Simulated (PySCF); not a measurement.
# Ge2HF5: core binding energies at several levels of theory, part 2 of 2

PySCF 2.14.0. Atoms count from 0. Earlier steps stand in the parts before.

### Step 9. X-ray photoelectron lines: SCAN, X2C

Job settings and geometry (Å):

```
{"job": {"kind": "xps", "basis": "def2-TZVP"}, "charge": 0, "multiplicity": 1}
F     -1.561338    -1.216826     1.285861
Ge    -1.233915    -0.129273    -0.012066
F     -1.862909     1.398661     0.482229
Ge     1.180194     0.096817    -0.096688
F      1.883688     0.735671     1.330979
F      1.672345     1.115618    -1.391469
F      1.935533    -1.421333    -0.378788
H     -1.958629    -0.598475    -1.272430
```

Method: delta-SCF UKS SCAN, def2-TZVP on the ionised atom, pcseg-1 elsewhere, spin-free X2C.

What it wrote:

```text
ground state, core basis on atom 0 (F), 146 functions
  cycle   1  E = -4687.92686042  |g| = 1.22e+00
  cycle   2  E = -4686.69958296  |g| = 2.93e+00
  cycle   3  E = -4688.18475428  |g| = 1.51e-01
  cycle   4  E = -4688.18370590  |g| = 1.88e-01
  cycle   5  E = -4688.18920079  |g| = 2.03e-02
  cycle   6  E = -4688.18927373  |g| = 1.09e-02
  cycle   7  E = -4688.18929482  |g| = 3.30e-03
  cycle   8  E = -4688.18930044  |g| = 7.68e-04
  cycle   9  E = -4688.18929885  |g| = 3.72e-04
  E(ground) = -4688.43086835 Eh
hole in F 1s of atom 0
  cycle   1  E = -4661.81180047  |g| = 2.46e+00
  cycle   2  E = -4661.73088552  |g| = 1.89e+00
  cycle   3  E = -4662.58478162  |g| = 5.49e-01
  cycle   4  E = -4662.58340232  |g| = 5.63e-01
  cycle   5  E = -4662.69340705  |g| = 7.11e-02
  cycle   6  E = -4662.69474049  |g| = 4.55e-02
  cycle   7  E = -4662.69541418  |g| = 1.18e-02
  cycle   8  E = -4662.69546341  |g| = 2.66e-03
  cycle   9  E = -4662.69546952  |g| = 2.04e-03
  cycle  10  E = -4662.69546868  |g| = 4.65e-04
  E(ion) = -4662.94672169 Eh   <S^2> = 0.7563   hole on atom = 1.000   binding energy = 693.459 eV
ground state, core basis on atom 4 (F), 146 functions
  cycle   1  E = -4688.18680891  |g| = 1.28e-01
  cycle   2  E = -4688.17920420  |g| = 2.49e-01
  cycle   3  E = -4688.18911540  |g| = 1.65e-02
  cycle   4  E = -4688.18914674  |g| = 1.05e-02
  cycle   5  E = -4688.18916623  |g| = 1.44e-03
  cycle   6  E = -4688.18916289  |g| = 3.98e-04
  E(ground) = -4688.43139627 Eh
hole in F 1s of atom 4
  cycle   1  E = -4661.81247640  |g| = 2.46e+00
  cycle   2  E = -4661.70689052  |g| = 1.90e+00
  cycle   3  E = -4662.60327678  |g| = 4.96e-01
  cycle   4  E = -4662.62443180  |g| = 4.57e-01
  cycle   5  E = -4662.69556507  |g| = 7.64e-02
  cycle   6  E = -4662.69799624  |g| = 2.54e-02
  cycle   7  E = -4662.69830745  |g| = 1.03e-02
  cycle   8  E = -4662.69834156  |g| = 2.82e-03
  cycle   9  E = -4662.69834502  |g| = 9.25e-04
  cycle  10  E = -4662.69834744  |g| = 7.42e-04
  cycle  11  E = -4662.69834690  |g| = 8.89e-05
  E(ion) = -4662.95026592 Eh   <S^2> = 0.7565   hole on atom = 1.000   binding energy = 693.377 eV
```

Wall time 10 s (1 thread of Arm Neoverse V2, shared host); peak memory 0.4 GiB.

The holes in one table. −ε is the ground-state orbital energy:

```csv
hole,stands for,environment,ΔSCF (eV),−ε (eV),⟨S²⟩
F1s on F0,"F0, F2",fluorine bonded to Ge,693.46,667.4,0.756
F1s on F4,"F4, F5, F6",fluorine bonded to Ge,693.38,667.4,0.756
```

Each hole run stands for the others of its class of like atoms.

### Step 10. Core-electron binding energies: SCAN, non-relativistic

The job, as its differences from that of step 9:

```diff
@@ -1,2 +1,2 @@
-{"job": {"kind": "xps", "basis": "def2-TZVP"}, "charge": 0, "multiplicity": 1}
+{"job": {"kind": "xps", "x2c": false}, "charge": 0, "multiplicity": 1}
 F     -1.561338    -1.216826     1.285861
```

With the program's defaults for keys left out, this is: delta-SCF UKS SCAN, pcX-2 on the ionised atom, pcseg-1 elsewhere, non-relativistic.

What it wrote:

```text
ground state, core basis on atom 0 (F), 160 functions
  cycle   1  E = -4653.05063019  |g| = 1.26e+00
  cycle   2  E = -4651.79559212  |g| = 2.98e+00
  cycle   3  E = -4653.32226724  |g| = 1.57e-01
  cycle   4  E = -4653.32157258  |g| = 1.92e-01
  cycle   5  E = -4653.32711638  |g| = 2.36e-02
  cycle   6  E = -4653.32720928  |g| = 1.18e-02
  cycle   7  E = -4653.32723866  |g| = 5.13e-03
  cycle   8  E = -4653.32724170  |g| = 8.31e-04
  cycle   9  E = -4653.32723810  |g| = 4.16e-04
  E(ground) = -4653.56516685 Eh
hole in F 1s of atom 0
  cycle   1  E = -4626.97729429  |g| = 2.58e+00
  cycle   2  E = -4626.87848258  |g| = 2.16e+00
  cycle   3  E = -4627.80447023  |g| = 4.82e-01
  cycle   4  E = -4627.76072392  |g| = 5.93e-01
  cycle   5  E = -4627.88366299  |g| = 6.06e-02
  cycle   6  E = -4627.88448622  |g| = 4.39e-02
  cycle   7  E = -4627.88509988  |g| = 1.34e-02
  cycle   8  E = -4627.88517236  |g| = 2.63e-03
  cycle   9  E = -4627.88517516  |g| = 1.96e-03
  cycle  10  E = -4627.88517485  |g| = 5.39e-04
  cycle  11  E = -4627.88517393  |g| = 9.66e-05
  E(ion) = -4628.13221431 Eh   <S^2> = 0.7570   hole on atom = 1.000   binding energy = 692.066 eV
ground state, core basis on atom 4 (F), 160 functions
  cycle   1  E = -4653.32502165  |g| = 1.30e-01
  cycle   2  E = -4653.31834967  |g| = 2.35e-01
  cycle   3  E = -4653.32713727  |g| = 2.00e-02
  cycle   4  E = -4653.32716419  |g| = 1.55e-02
  cycle   5  E = -4653.32719982  |g| = 2.50e-03
  cycle   6  E = -4653.32720074  |g| = 4.54e-04
  E(ground) = -4653.56574100 Eh
hole in F 1s of atom 4
  cycle   1  E = -4626.97766731  |g| = 2.58e+00
  cycle   2  E = -4626.84818971  |g| = 2.17e+00
  cycle   3  E = -4627.81796846  |g| = 4.38e-01
  cycle   4  E = -4627.80668217  |g| = 4.77e-01
  cycle   5  E = -4627.88534868  |g| = 6.53e-02
  cycle   6  E = -4627.88705888  |g| = 2.52e-02
  cycle   7  E = -4627.88737125  |g| = 1.10e-02
  cycle   8  E = -4627.88741110  |g| = 3.26e-03
  cycle   9  E = -4627.88741392  |g| = 8.61e-04
  cycle  10  E = -4627.88741701  |g| = 8.41e-04
  cycle  11  E = -4627.88741596  |g| = 1.05e-04
  E(ion) = -4628.13494024 Eh   <S^2> = 0.7573   hole on atom = 1.000   binding energy = 692.007 eV
```

Run time: 11 s. Hardware: 1 thread of Arm Neoverse V2, shared host; peak memory 0.47 GiB.

Binding energies by hole, beside the orbital energy of the ground state; the difference holds orbital relaxation and, for a density functional, its self-interaction error:

```csv
hole,stands for,environment,ΔSCF (eV),−ε (eV),⟨S²⟩
F1s on F0,"F0, F2",fluorine bonded to Ge,692.07,666.7,0.757
F1s on F4,"F4, F5, F6",fluorine bonded to Ge,692.01,666.6,0.757
```

Each hole run stands for the others of its class of like atoms.

### Step 11. Summary of results

The summary covers parts 1 to 2.

| quantity | value |
| --- | --- |
| point group | C1 |
| rotational constants (main isotopes) | 2.14, 0.81, 0.75 GHz |
| F1s binding energies, SCAN/pcX-2 | F0 692.68, F4 692.60 eV |
| F1s binding energies, B3LYP/pcX-2 | F0 692.39, F4 692.32 eV |
| F1s binding energies, PBE0/pcX-2 | F0 691.80, F4 691.74 eV |
| F1s binding energies, PBE/pcX-2 | F0 691.45, F4 691.34 eV |
| F1s binding energies, HF/pcX-2 | F4 692.13, F0 692.05 eV |
| F1s binding energies, SCAN/pcX-1 | F0 692.91, F4 692.83 eV |
| F1s binding energies, SCAN/def2-TZVP | F0 693.46, F4 693.38 eV |
| F1s binding energies, SCAN/pcX-2, non-relativistic | F0 692.07, F4 692.01 eV |

In words: Single values in the summary come from the first sound run of each kind (SCAN/pcX-2), which need not be the best level. The start of the PBE0/def2-SVP relaxation was shaken at random by about 0.01 Å, so part of the energy gained, and of the first lengths quoted, undoes that. Relaxing lowered the energy by 0.176 eV in 11 steps; the close pair that moved most is Ge1–Ge3, from 2.531 to 2.426 Å. No frequency check was run at this level, so the end point may be a saddle. At SCAN/pcX-2: The F1s levels kept as sound span 0.08 eV, from F4 (fluorine bonded to Ge) up to F0 (fluorine bonded to Ge). At PBE0/pcX-2: the F1s levels computed lie within 0.05 eV of one another, too close to rank. At PBE/pcX-2: F0 (fluorine bonded to Ge) binds its F1s electron 0.11 eV more tightly than F4 (fluorine bonded to Ge). At SCAN/def2-TZVP: F0 (fluorine bonded to Ge) binds its F1s electron 0.08 eV more tightly than F4 (fluorine bonded to Ge).
